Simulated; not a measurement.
# Al3Cu: from a guess to a relaxed structure, part 2 of 2

The task: take a trial cell of Al3Cu to zero force and stress.

DFT PBE, scalar-relativistic, plane waves, PAW.

## 4. Full relaxation

The end of the coarse run is made exact in the group found at a tolerance of 0.06 Å and reduced to its primitive cell.

The input, input.yaml:

```yaml
crystal:
  lattice:
    - [-2.6305650981, 2.6305650981, 2.6305650981]
    - [2.6305650981, -2.6305650981, 2.6305650981]
    - [2.6305650981, 2.6305650981, -2.6305650981]
  atoms:
    - { symbol: Al, position: [0.0, 0.5, 0.5] }
    - { symbol: Al, position: [0.5, 0.0, 0.5] }
    - { symbol: Al, position: [0.5, 0.5, 0.0] }
    - { symbol: Cu, position: [0.0, 0.0, 0.0] }
basis:
  ecutwfc: 420
kpoints:
  mp_grid: { grid: [12, 12, 12] }
hamiltonian:
  xc: pbe
scf:
  occupations: { method: gaussian, width: 0.1 }
output:
  forces: true
  stress: true
  eigenvalues: true
relax:
  adjacent_minimum: "off"
  f_tol: 0.01
  max_steps: 80
  cell: { stress_tol: 0.05 }
```

On the command line:

```
$ dft run input.yaml --threads 1 --pin off --max-ram 2560MiB --backend cpu --events-out ev --progress --plain --runs-dir out
```

Standard output:

```text
Warning: RAYON_NUM_THREADS=1 ignored (pool sized by the plan → 1); use --threads N
Engine: dft, aarch64-unknown-linux-gnu
Pseudopotentials: kind: paw
Pseudopotential: Al, paw, valence charge 3, recommended cutoff 420 eV (normal), Al.paw
Pseudopotential: Cu, paw, valence charge 19, recommended cutoff 420 eV (normal), Cu.paw
Functional definition: PBE
  parameter kappa = 0.804
  parameter beta = 0.06672455060314922
  exchange = pbe_x(kappa = kappa, mu = beta*pi^2/3)
  correlation = pbe_c(beta = beta)
Crystal: 4 atoms, lattice volume = 72.813 Å³
Basis set: ecut = 420 eV, 1433 PW (Γ), exchange–correlation on 64×64×64 points (8 copies of the dense FFT grid, shifted against one another)
Bands: 18, of which v1, the nominal top of the filled ones, is band 14 counted from 1 (13 counted from 0)
Symmetry: 48 space group operations
Space group: Im-3m (ITA 229), of the structure as read, at distance tolerance 4.2e-5 Å
k-points: 72 of 1728
Non-local potential: Al, projectors of the file, l = 0: 2, l = 1: 2, l = 2: 1
Non-local potential: Cu, projectors of the file, l = 0: 3, l = 1: 2, l = 2: 3, l = 3: 1
PAW form: soft (Blöchl's): semilocal exchange-correlation on the pseudo side does not see the compensation charge
PAW one-centre angular grid: Al, 110 points (default); XC on 64 Gauss nodes
PAW one-centre angular grid: Cu, 590 points (default); XC on 64 Gauss nodes
Initial density: superposition of atomic densities (neutral atoms: chi_scale 0, normalization atom), corrected by the library's trained network
Initial wavefunctions: pseudopotential atomic-orbital guess
Functional: x = pbe(κ = 0.804, μ = 0.2195149727645171), c = pbe(β = 0.06672455060314922)
SCF iter   1: F=—  HF=-8236.226184 eV  |F-HF|=—  |Δ(HF+E_count)|=         —  Δρ=2.77e-3  dr2=6.35e-3  ethr=1.77e-3  ⟨swp⟩=6.1  Hψ=6879  notcnv=0
preconditioner: auto → Kerker (q_TF=auto, 2.327 Å⁻¹)  [metal: Δε(μ)=0.022 eV  Ē_g=5.672 eV  σ=0.100 eV  W_gap=0.12  n_scr=12 (ndim 8)  ℏωp=19.5 eV  f_vac=0.000  D(μ)=1.56/eV (n_scr^D=12)]
SCF iter   2: F=—  HF=-8236.225721 eV  |F-HF|=—  |Δ(HF+E_count)|=   4.63e-4  Δρ=1.54e-3  dr2=3.16e-3  ethr=2.27e-5  ⟨swp⟩=1.7  Hψ=2066  notcnv=0
SCF iter   3: F=—  HF=-8236.225739 eV  |F-HF|=—  |Δ(HF+E_count)|=   1.81e-5  Δρ=2.75e-3  dr2=3.10e-3  ethr=1.13e-5  ⟨swp⟩=2.0  Hψ=1834  notcnv=0  defer=3
SCF iter   4: F=—  HF=-8236.225082 eV  |F-HF|=—  |Δ(HF+E_count)|=   6.57e-4  Δρ=1.54e-4  dr2=1.88e-5  ethr=1.11e-5  ⟨swp⟩=2.4  Hψ=2052  notcnv=0  defer=2
SCF iter   5: F=—  HF=-8236.225137 eV  |F-HF|=—  |Δ(HF+E_count)|=   5.45e-5  Δρ=7.83e-5  dr2=4.26e-6  ethr=6.71e-8  ⟨swp⟩=2.2  Hψ=2153  notcnv=0  defer=3
SCF iter   6: F=—  HF=-8236.225136 eV  |F-HF|=—  |Δ(HF+E_count)|=   6.11e-7  Δρ=1.26e-5  dr2=1.79e-7  ethr=1.52e-8  ⟨swp⟩=2.4  Hψ=1894  notcnv=0  defer=2
SCF iter   7: F=-8236.225136 eV  HF=-8236.225136 eV  |F-HF|=1.90e-8  |Δ(HF+E_count)|=   3.24e-8  Δρ=6.34e-6  dr2=2.59e-8  ethr=3.57e-10  ⟨swp⟩=4.5  Hψ=4441  notcnv=0
SCF 1 converged in 7 iterations: F = -8236.225136 eV  dr2 = 2.59e-8
relax step   1: F+E_penalty+E_count = -8236.22513613 eV  Δ(F+E_penalty+E_count) = +0.000e0 eV  max|allowed force component| = 3.919e-31 eV/Å  Δτ_max = 0.0000 Å  P = +0.615 GPa  Ω = 72.813 Å³  (7 SCF iters, dr2 threshold 1.00e-7 eV, accepted)
Crystal: 4 atoms, lattice volume = 73.400 Å³
Initial density: handed on by an earlier stage of this run
Initial wavefunctions: those handed on with the density
iter 1 solved again at ethr=8.55e-6 eV; its pass at ethr=3.10e-3 eV (dr2=2.39e-3 eV) is discarded
SCF iter   1: F=—  HF=-8236.226604 eV  |F-HF|=—  |Δ(HF+E_count)|=         —  Δρ=1.98e-3  dr2=2.52e-3  ethr=8.55e-6  ⟨swp⟩=1.8  Hψ=6825  notcnv=0
preconditioner: auto → Kerker (q_TF=auto, 2.323 Å⁻¹)  [metal: Δε(μ)=0.023 eV  Ē_g=5.669 eV  σ=0.100 eV  W_gap=0.13  n_scr=12 (ndim 8)  ℏωp=19.4 eV  f_vac=0.000  D(μ)=1.58/eV (n_scr^D=12)]
SCF iter   2: F=—  HF=-8236.226627 eV  |F-HF|=—  |Δ(HF+E_count)|=   2.31e-5  Δρ=2.11e-3  dr2=1.66e-3  ethr=8.55e-6  ⟨swp⟩=2.5  Hψ=2110  notcnv=0
SCF iter   3: F=—  HF=-8236.226205 eV  |F-HF|=—  |Δ(HF+E_count)|=   4.21e-4  Δρ=2.27e-4  dr2=3.63e-5  ethr=5.92e-6  ⟨swp⟩=2.1  Hψ=1811  notcnv=0
SCF iter   4: F=—  HF=-8236.226243 eV  |F-HF|=—  |Δ(HF+E_count)|=   3.78e-5  Δρ=1.80e-4  dr2=8.84e-6  ethr=1.30e-7  ⟨swp⟩=2.0  Hψ=1919  notcnv=0
SCF iter   5: F=—  HF=-8236.226246 eV  |F-HF|=—  |Δ(HF+E_count)|=   3.15e-6  Δρ=6.50e-5  dr2=1.31e-6  ethr=3.16e-8  ⟨swp⟩=2.0  Hψ=2276  notcnv=0
SCF iter   6: F=-8236.226246 eV  HF=-8236.226246 eV  |F-HF|=1.01e-7  |Δ(HF+E_count)|=   3.21e-7  Δρ=1.63e-5  dr2=1.05e-7  ethr=1.43e-9  ⟨swp⟩=5.0  Hψ=5523  notcnv=0
SCF 2 converged in 6 iterations: F = -8236.226246 eV  dr2 = 1.05e-7
relax step   2: F+E_penalty+E_count = -8236.22624574 eV  Δ(F+E_penalty+E_count) = -1.110e-3 eV  max|allowed force component| = 4.181e-30 eV/Å  Δτ_max = 0.0000 Å  P = +0.083 GPa  Ω = 73.400 Å³  energy of the carried Pulay correction = -1.628e-4 eV  (6 SCF iters, dr2 threshold 4.00e-7 eV, accepted)
Crystal: 4 atoms, lattice volume = 73.492 Å³
iter 1 solved again at ethr=2.29e-7 eV; its pass at ethr=3.10e-3 eV (dr2=6.41e-5 eV) is discarded
SCF iter   1: F=—  HF=-8236.226189 eV  |F-HF|=—  |Δ(HF+E_count)|=         —  Δρ=3.26e-4  dr2=6.69e-5  ethr=2.29e-7  ⟨swp⟩=1.0  Hψ=6208  notcnv=0
preconditioner: auto → Kerker (q_TF=auto, 2.323 Å⁻¹)  [metal: Δε(μ)=0.022 eV  Ē_g=5.647 eV  σ=0.100 eV  W_gap=0.13  n_scr=12 (ndim 8)  ℏωp=19.4 eV  f_vac=0.000  D(μ)=1.59/eV (n_scr^D=12)]
SCF iter   2: F=—  HF=-8236.226260 eV  |F-HF|=—  |Δ(HF+E_count)|=   7.06e-5  Δρ=3.43e-4  dr2=4.41e-5  ethr=2.29e-7  ⟨swp⟩=2.3  Hψ=2014  notcnv=0
SCF iter   3: F=—  HF=-8236.226249 eV  |F-HF|=—  |Δ(HF+E_count)|=   1.09e-5  Δρ=5.02e-5  dr2=2.96e-6  ethr=1.58e-7  ⟨swp⟩=2.2  Hψ=1993  notcnv=0
SCF iter   4: F=—  HF=-8236.226245 eV  |F-HF|=—  |Δ(HF+E_count)|=   4.30e-6  Δρ=2.33e-5  dr2=1.55e-7  ethr=1.06e-8  ⟨swp⟩=2.2  Hψ=1776  notcnv=0
SCF iter   5: F=—  HF=-8236.226245 eV  |F-HF|=—  |Δ(HF+E_count)|=   7.12e-8  Δρ=6.91e-6  dr2=1.76e-8  ethr=5.52e-10  ⟨swp⟩=2.0  Hψ=2293  notcnv=0
SCF iter   6: F=-8236.226245 eV  HF=-8236.226245 eV  |F-HF|=2.94e-9  |Δ(HF+E_count)|=   6.00e-9  Δρ=2.47e-6  dr2=2.44e-9  ethr=6.18e-11  ⟨swp⟩=3.9  Hψ=3926  notcnv=0
SCF 3 converged in 6 iterations: F = -8236.226245 eV  dr2 = 2.44e-9
relax step   3: F+E_penalty+E_count = -8236.22624457 eV  Δ(F+E_penalty+E_count) = +1.164e-6 eV  max|allowed force component| = 7.269e-30 eV/Å  Δτ_max = 0.0000 Å  P = +0.001 GPa  Ω = 73.492 Å³  energy of the carried Pulay correction = -1.883e-4 eV  (6 SCF iters, dr2 threshold 1.73e-8 eV, accepted)
Initial wavefunctions: pseudopotential atomic-orbital guess (no wavefunctions were taken with the density)
iter 1 solved again at ethr=6.06e-8 eV; its pass at ethr=3.10e-3 eV (dr2=1.70e-5 eV) is discarded
SCF iter   1: F=—  HF=-8236.226282 eV  |F-HF|=—  |Δ(HF+E_count)|=         —  Δρ=1.55e-4  dr2=3.77e-7  ethr=6.06e-8  ⟨swp⟩=3.0  Hψ=10253  notcnv=0
preconditioner: auto → Kerker (q_TF=auto, 2.323 Å⁻¹)  [metal: Δε(μ)=0.022 eV  Ē_g=5.644 eV  σ=0.100 eV  W_gap=0.13  n_scr=12 (ndim 8)  ℏωp=19.4 eV  f_vac=0.000  D(μ)=1.59/eV (n_scr^D=12)]
SCF iter   2: F=—  HF=-8236.226413 eV  |F-HF|=—  |Δ(HF+E_count)|=   1.32e-4  Δρ=7.87e-5  dr2=1.14e-7  ethr=1.35e-9  ⟨swp⟩=1.2  Hψ=1404  notcnv=0
SCF iter   3: F=—  HF=-8236.226436 eV  |F-HF|=—  |Δ(HF+E_count)|=   2.28e-5  Δρ=2.09e-5  dr2=1.90e-7  ethr=4.08e-10  ⟨swp⟩=2.4  Hψ=2121  notcnv=0  recentre
SCF iter   4: F=—  HF=-8236.226436 eV  |F-HF|=—  |Δ(HF+E_count)|=   1.20e-8  Δρ=7.23e-7  dr2=2.53e-10  ethr=4.08e-10  ⟨swp⟩=2.3  Hψ=2034  notcnv=0
SCF iter   5: F=—  HF=-8236.226436 eV  |F-HF|=—  |Δ(HF+E_count)|=  5.64e-11  Δρ=7.70e-7  dr2=2.42e-10  ethr=1.00e-12  ⟨swp⟩=4.3  Hψ=4485  notcnv=0
SCF iter   6: F=—  HF=-8236.226436 eV  |F-HF|=—  |Δ(HF+E_count)|=  3.46e-11  Δρ=4.90e-7  dr2=1.09e-10  ethr=1.00e-12  ⟨swp⟩=1.0  Hψ=1296  notcnv=0
SCF iter   7: F=-8236.226436 eV  HF=-8236.226436 eV  |F-HF|=0.00e0  |Δ(HF+E_count)|=    0.00e0  Δρ=5.36e-8  dr2=1.69e-12  ethr=1.00e-12  ⟨swp⟩=3.0  Hψ=4747  notcnv=0
SCF 4 converged in 7 iterations: F = -8236.226436 eV  dr2 = 1.69e-12
relax step   4: F+E_penalty+E_count = -8236.22643595 eV  Δ(F+E_penalty+E_count) = -1.914e-4 eV  max|allowed force component| = 7.356e-30 eV/Å  Δτ_max = 0.0000 Å  P = +0.003 GPa  Ω = 73.492 Å³  stress off target by 2.88e-3 GPa  SCF on the basis re-selected at this cell (its energy is not comparable with the rows above)  (7 SCF iters)
basis re-selected at this cell: Δ(F+E_penalty+E_count) = -1.914e-4 eV, ΔP = +0.002 GPa vs the last step (what re-selecting the basis moved, of the pressure what is left beyond the Pulay correction that the steps carried, after the strain that the cell walked since its last selection, with what the two solves' SCF thresholds leave and, on support functions, any second-order correction that the steps lacked; it is no measure of the basis error at this ecutwfc). This SCF's stress stands 2.88e-3 GPa from its target on what of the cell is left free (relax.cell.stress_tol is 5.00e-2 GPa) and its largest allowed force component is 7.36e-30 eV/Å (relax.f_tol is 1.00e-2 eV/Å): within both
SCF converged after 7 iterations
Free energy (F): -8236.226436 eV
Harris-Foulkes:  -8236.226436 eV  (|F-HF|=0.00e0)
Internal energy: -8236.218477 eV  (E = F + TS)
E sigma→0 (E₀):  -8236.222456 eV
Entropy (-TS):   -0.007959 eV (-1.990 meV/atom)
Fermi energy:    7.305018 eV
--- Per-component energies (eV) ---
  E_band       = -509.323473
  E_kinetic    = 363.163762
  E_local      = -6284.359966  (includes V_loc(G=0)·N_el)
  E_nonlocal   = 423.946418
  E_hartree    = 2825.978787
  E_xc         = -205.186152
  E_vxc        = -197.558729  (∫ρ·V_xc dr)
  E_paw        = -3066.860669  (= ΣΔE_a)
  E_vpaw       = -466.472923  (= ΣTr[D̂ρ^β])
  E_aug_tail   = 0.000281  (compensation charges beyond the density's cutoff)
  E_ewald      = -2292.900938
  E_smearing   = -0.007959  (= −TS)
  E_closure    = -0.000000  (closes the sum)
  Σ components = -8236.226436   (vs F -8236.226436, Δ=0.00e0)
--- Forces (eV/Å), atoms counted from 1 ---
  atom   1  Al     0.00000000     0.00000000     0.00000000
  atom   2  Al    -0.00000000    -0.00000000     0.00000000
  atom   3  Al    -0.00000000     0.00000000     0.00000000
  atom   4  Cu     0.00000000    -0.00000000    -0.00000000
  max |Σ_I F_I| component: 3.71e-30 eV/Å
--- Stress (GPa, compression-positive) ---
        0.002876      -0.000000      -0.000000
        0.000000       0.002876       0.000000
       -0.000000      -0.000000       0.002876
  P = ⅓ Tr σ = 0.0029 GPa (0.029 kbar)
--- Band table (eV; the first three rows and the last of 72) ---
  k-point 0: bands = ["-105.3844", "-62.7603", "-62.7603", "-62.7603", "-2.2088", "4.0260", "4.0260", "4.3079", "4.3079", "4.3079", "6.7824", "6.7824", "6.7824", "8.2129", "8.2129", "8.2129", "8.3077", "8.3077"]
  k-point 1: bands = ["-105.3844", "-62.7603", "-62.7603", "-62.7603", "-2.1355", "3.9719", "4.0227", "4.2779", "4.2844", "4.3186", "6.3271", "6.6626", "6.7370", "7.5476", "7.7659", "8.0002", "8.7657", "9.0718"]
  k-point 2: bands = ["-105.3844", "-62.7603", "-62.7603", "-62.7603", "-1.9163", "3.7261", "4.0189", "4.1968", "4.2423", "4.3496", "5.4629", "6.2661", "6.6332", "6.9460", "7.5612", "7.7772", "9.3896", "10.0364"]
  k-point 71: bands = ["-105.3844", "-62.7603", "-62.7603", "-62.7603", "1.7069", "1.7069", "3.4857", "3.4857", "3.4857", "3.7527", "4.4921", "4.4921", "4.4921", "5.0660", "5.0660", "11.3926", "11.3926", "11.3926"]
--- Relaxed structure (3 steps of the walk, 3 accepted, 1 SCFs on fresh bases) ---
  F+E_penalty+E_count = -8236.22643595 eV   max|allowed force component| = 7.356e-30 eV/Å   (the final SCF, on the basis selected at the relaxed cell)
  cell:  # Å, volume = 73.4924 Å³
    - [-2.638725472862845, 2.638725472862845, 2.638725472862845]
    - [2.638725472862845, -2.638725472862845, 2.638725472862845]
    - [2.638725472862845, 2.638725472862845, -2.638725472862845]
  atoms:
    - { symbol: Al, position: [2.2093487444410893e-35, 0.5000000000000001, 0.5000000000000001] }
    - { symbol: Al, position: [0.5000000000000001, 9.322344085978132e-35, 0.5000000000000001] }
    - { symbol: Al, position: [0.5000000000000001, 0.5000000000000001, 5.405924722396745e-35] }
    - { symbol: Cu, position: [6.792272179659202e-37, -1.5014496396664963e-36, -1.155877897190324e-36] }
```

Wall time 22 s (1 thread of Arm Neoverse V2, shared host); peak memory 0.39 GiB.

Relaxation path:

```
step  energy from step 1 (eV/cell)  largest force component (eV/Å)  pressure (GPa)  volume (Å³)
   1                        0.0000                          0.0000            0.62        72.81
   2                       -0.0011                          0.0000            0.08        73.40
   3                       -0.0011                          0.0000            0.00        73.49
   4                       -0.0013                          0.0000            0.00        73.49
```

Step 1 is the start. Step 4 repeats the geometry before it on a plane-wave basis chosen anew for that cell, so its energy need not be comparable with the rows above.

Lengths and angles in the start's conventional setting:

|  | before | after | change |
| --- | --- | --- | --- |
| a (Å) | 5.261 | 5.277 | +0.3 % |
| b (Å) | 5.261 | 5.277 | +0.3 % |
| c (Å) | 5.261 | 5.277 | +0.3 % |
| volume (Å³/atom) | 18.20 | 18.37 | +0.9 % |
| shortest distance (Å) | 2.631 | 2.639 | +0.3 % |
| space group (0.01 Å) | Im-3m | Im-3m | same |

The run keeps the 48 symmetry operations of the start, so it could not have lowered the symmetry.

## 5. A run with other settings

The input, input.yaml:

```yaml
crystal:
  lattice:
    - [-2.6387254729, 2.6387254729, 2.6387254729]
    - [2.6387254729, -2.6387254729, 2.6387254729]
    - [2.6387254729, 2.6387254729, -2.6387254729]
  atoms:
    - { symbol: Al, position: [0.0, 0.5, 0.5] }
    - { symbol: Al, position: [0.5, 0.0, 0.5] }
    - { symbol: Al, position: [0.5, 0.5, 0.0] }
    - { symbol: Cu, position: [0.0, 0.0, 0.0] }
basis:
  ecutwfc: 420
kpoints:
  mp_grid: { grid: [12, 12, 12] }
hamiltonian:
  xc: pbe
scf:
  occupations: { method: gaussian, width: 0.1 }
  max_iter: 60
output:
  forces: true
  eigenvalues: true
  stress: true
total_charge: 4
```

On the command line:

```
$ dft run input.yaml --threads 1 --pin off --max-ram 2560MiB --backend cpu --events-out ev --progress --plain --runs-dir out
```

Standard output:

```text
Warning: RAYON_NUM_THREADS=1 ignored (pool sized by the plan → 1); use --threads N
[... 9 set-up lines as earlier in the session ...]
Crystal: 4 atoms, lattice volume = 73.492 Å³
Basis set: ecut = 420 eV, 1433 PW (Γ), exchange–correlation on 64×64×64 points (8 copies of the dense FFT grid, shifted against one another)
Bands: 16, of which v1, the nominal top of the filled ones, is band 12 counted from 1 (11 counted from 0)
[... 2 set-up lines as earlier in the session ...]
k-points: 72 of 1728
[... 5 set-up lines as earlier in the session ...]
Initial density: superposition of atomic densities (neutral atoms scaled as one to the charged cell's electrons: chi_scale 0, normalization atom), corrected by the library's trained network
[... 2 set-up lines as earlier in the session ...]
SCF iter   1: F=—  HF=-8391.279719 eV  |F-HF|=—  |Δ(HF+E_count)|=         —  Δρ=6.81e-1  dr2=3.20e2  ethr=1.77e-3  ⟨swp⟩=6.7  Hψ=8195  notcnv=0
preconditioner: auto → Kerker (q_TF=auto, 2.264 Å⁻¹)  [metal: Δε(μ)=0.003 eV  Ē_g=7.256 eV  σ=0.100 eV  W_gap=0.02  n_scr=12 (ndim 8)  ℏωp=10.6 eV  f_vac=0.000  D(μ)=3.63/eV (n_scr^D=42)]
SCF iter   2: F=—  HF=-8288.697875 eV  |F-HF|=—  |Δ(HF+E_count)|=    1.03e2  Δρ=2.25e-1  dr2=5.91e1  ethr=1.77e-3  ⟨swp⟩=6.0  Hψ=4526  notcnv=0  defer=5
SCF iter   3: F=—  HF=-8261.923970 eV  |F-HF|=—  |Δ(HF+E_count)|=    2.68e1  Δρ=1.01e-1  dr2=1.28e1  ethr=1.77e-3  ⟨swp⟩=5.7  Hψ=4262  notcnv=0  defer=19
SCF iter   4: F=—  HF=-8264.518383 eV  |F-HF|=—  |Δ(HF+E_count)|=    2.59e0  Δρ=4.10e-1  dr2=8.26e1  ethr=1.77e-3  ⟨swp⟩=6.1  Hψ=3946  notcnv=0  defer=18  recentre
SCF iter   5: F=—  HF=-8270.367548 eV  |F-HF|=—  |Δ(HF+E_count)|=    5.85e0  Δρ=1.87e-1  dr2=2.87e1  ethr=1.77e-3  ⟨swp⟩=5.2  Hψ=4293  notcnv=0  defer=5
SCF iter   6: F=—  HF=-8264.548095 eV  |F-HF|=—  |Δ(HF+E_count)|=    5.82e0  Δρ=1.15e-1  dr2=1.03e1  ethr=1.77e-3  ⟨swp⟩=4.3  Hψ=3722  notcnv=0  defer=18
SCF iter   7: F=—  HF=-8264.729298 eV  |F-HF|=—  |Δ(HF+E_count)|=   1.81e-1  Δρ=1.34e-1  dr2=1.21e1  ethr=1.77e-3  ⟨swp⟩=2.0  Hψ=2492  notcnv=0  defer=19
SCF iter   8: F=—  HF=-8262.447837 eV  |F-HF|=—  |Δ(HF+E_count)|=    2.28e0  Δρ=2.22e-2  dr2=7.25e-1  ethr=1.77e-3  ⟨swp⟩=5.2  Hψ=3211  notcnv=0  defer=21
SCF iter   9: F=—  HF=-8264.900889 eV  |F-HF|=—  |Δ(HF+E_count)|=    2.45e0  Δρ=3.04e-1  dr2=5.75e1  ethr=1.77e-3  ⟨swp⟩=4.9  Hψ=3364  notcnv=0  defer=15  recentre
SCF iter  10: F=—  HF=-8263.084106 eV  |F-HF|=—  |Δ(HF+E_count)|=    1.82e0  Δρ=8.81e-2  dr2=4.70e0  ethr=1.77e-3  ⟨swp⟩=5.0  Hψ=3399  notcnv=0  defer=4
SCF iter  11: F=—  HF=-8262.296271 eV  |F-HF|=—  |Δ(HF+E_count)|=   7.88e-1  Δρ=3.41e-3  dr2=1.94e-2  ethr=1.77e-3  ⟨swp⟩=3.6  Hψ=2575  notcnv=0  defer=12
SCF iter  12: F=—  HF=-8262.291997 eV  |F-HF|=—  |Δ(HF+E_count)|=   4.27e-3  Δρ=7.37e-4  dr2=2.55e-4  ethr=8.10e-5  ⟨swp⟩=2.3  Hψ=2141  notcnv=0  defer=11
SCF iter  13: F=—  HF=-8262.292061 eV  |F-HF|=—  |Δ(HF+E_count)|=   6.35e-5  Δρ=8.69e-4  dr2=4.64e-4  ethr=1.06e-6  ⟨swp⟩=2.1  Hψ=1655  notcnv=0  defer=11
SCF iter  14: F=—  HF=-8262.292039 eV  |F-HF|=—  |Δ(HF+E_count)|=   2.19e-5  Δρ=5.77e-4  dr2=2.22e-4  ethr=1.06e-6  ⟨swp⟩=1.0  Hψ=1140  notcnv=0  defer=11
SCF iter  15: F=—  HF=-8262.292025 eV  |F-HF|=—  |Δ(HF+E_count)|=   1.34e-5  Δρ=3.85e-4  dr2=8.96e-5  ethr=9.26e-7  ⟨swp⟩=2.1  Hψ=1487  notcnv=0  defer=11
SCF iter  16: F=—  HF=-8262.292001 eV  |F-HF|=—  |Δ(HF+E_count)|=   2.42e-5  Δρ=1.72e-4  dr2=1.85e-5  ethr=3.73e-7  ⟨swp⟩=1.0  Hψ=1148  notcnv=0  defer=11
SCF iter  17: F=-8262.291999 eV  HF=-8262.291999 eV  |F-HF|=3.58e-8  |Δ(HF+E_count)|=   1.96e-6  Δρ=7.25e-6  dr2=2.78e-8  ethr=4.17e-10  ⟨swp⟩=8.5  Hψ=7893  notcnv=0
SCF 1 converged in 17 iterations: F = -8262.291999 eV  dr2 = 2.78e-8
SCF converged after 17 iterations
Free energy (F): -8262.291999 eV
Harris-Foulkes:  -8262.291999 eV  (|F-HF|=3.58e-8)
Internal energy: -8262.283186 eV  (E = F + TS)
E sigma→0 (E₀):  -8262.287593 eV
Entropy (-TS):   -0.008813 eV (-2.203 meV/atom)
Fermi energy:    5.694036 eV
--- Per-component energies (eV) ---
  E_band       = -529.937651
  E_kinetic    = 320.945116
  E_local      = -6285.630210  (includes V_loc(G=0)·N_el)
  E_nonlocal   = 405.364462
  E_hartree    = 2816.699886
  E_xc         = -170.334756
  E_vxc        = -152.257015  (∫ρ·V_xc dr)
  E_paw        = -3056.427029  (= ΣΔE_a)
  E_vpaw       = -451.777614  (= ΣTr[D̂ρ^β])
  E_aug_tail   = 0.000281  (compensation charges beyond the density's cutoff)
  E_ewald      = -2292.900938
  E_smearing   = -0.008813  (= −TS)
  E_closure    = 0.000000  (closes the sum)
  E_deformation_potential = 55.265477  (in the stress; not in F)
  Σ components = -8262.291999   (vs F -8262.291999, Δ=0.00e0)
--- Forces (eV/Å), atoms counted from 1 ---
  atom   1  Al     0.00000000    -0.00000000    -0.00000000
  atom   2  Al     0.00000000     0.00000000     0.00000000
  atom   3  Al     0.00000000    -0.00000000    -0.00000000
  atom   4  Cu    -0.00000000     0.00000000    -0.00000000
  max |Σ_I F_I| component: 8.91e-31 eV/Å
--- Stress (GPa, compression-positive) ---
       31.702746      -0.000000      -0.000000
        0.000000      31.702746      -0.000000
       -0.000000       0.000000      31.702746
  P = ⅓ Tr σ = 31.7027 GPa (317.027 kbar)
--- Band table (eV; the first three rows and the last of 72) ---
  k-point 0: bands = ["-105.6631", "-63.0121", "-63.0121", "-63.0121", "-1.2400", "4.0871", "4.0871", "4.3577", "4.3577", "4.3577", "7.6059", "7.6059", "7.6059", "8.9076", "8.9076", "9.2095"]
  k-point 1: bands = ["-105.6631", "-63.0122", "-63.0122", "-63.0122", "-1.1675", "4.0608", "4.0875", "4.3426", "4.3468", "4.3658", "7.0661", "7.4482", "7.5455", "8.4794", "8.6056", "9.0069"]
  k-point 2: bands = ["-105.6631", "-63.0122", "-63.0122", "-63.0122", "-0.9505", "3.9549", "4.0909", "4.3013", "4.3215", "4.3887", "6.0755", "7.0197", "7.4020", "7.8089", "8.5852", "8.6556"]
  k-point 71: bands = ["-105.6631", "-63.0122", "-63.0122", "-63.0122", "2.4045", "2.4045", "4.4786", "4.4786", "4.4786", "4.5186", "4.5186", "4.5186", "4.6830", "5.1288", "5.1288", "12.1768"]
```

Run time: 11 s. Hardware: 1 thread of Arm Neoverse V2, shared host; peak memory 0.36 GiB.

## 6. Checking the result

The program finished normally. It gives a pressure of 32 GPa, far from the sound run.

Look at the input: total_charge is 4. The net charge is not the one intended, so the run treats another number of electrons.

To undo it: delete total_charge (the default then holds).

```tsv
run	ending	energy change	pressure (GPa)	gap (eV)	force (eV/Å)	cycles	time
step 4	converged	-	0.0	0.00	0.00	-	22 s
altered	converged	not comparable	31.7	0.00	0.00	17	11 s
```

A change of charge puts the total energy on another scale; the pressure goes from 0.0 to 31.7 GPa. A charged periodic cell is neutralised by a uniform background, so its energy and pressure also depend on the cell's size.

## 7. What came out

What follows sums up all 2 parts. Changes of volume or cell count from the first structure of part 1.

| quantity | value |
| --- | --- |
| symmetry at the end (tolerance 0.05 Å) | space group Im-3m (No. 229) |
| conventional cell | a = 5.277 Å, b = 5.277 Å, c = 5.277 Å, α = 90.00°, β = 90.00°, γ = 90.00° |
| volume | 18.37 Å³/atom |
| energy over the elements | +0.37 eV/atom |
| gap on the mesh | none (metal) |

The space group Im-3m (No. 229) is kept, and the volume per atom grows by 3.7 % from the first guess. The formation energy is positive, so the separate elements lie lower. No finished test with a distortion of lower symmetry is shown, so the end may be a saddle point.
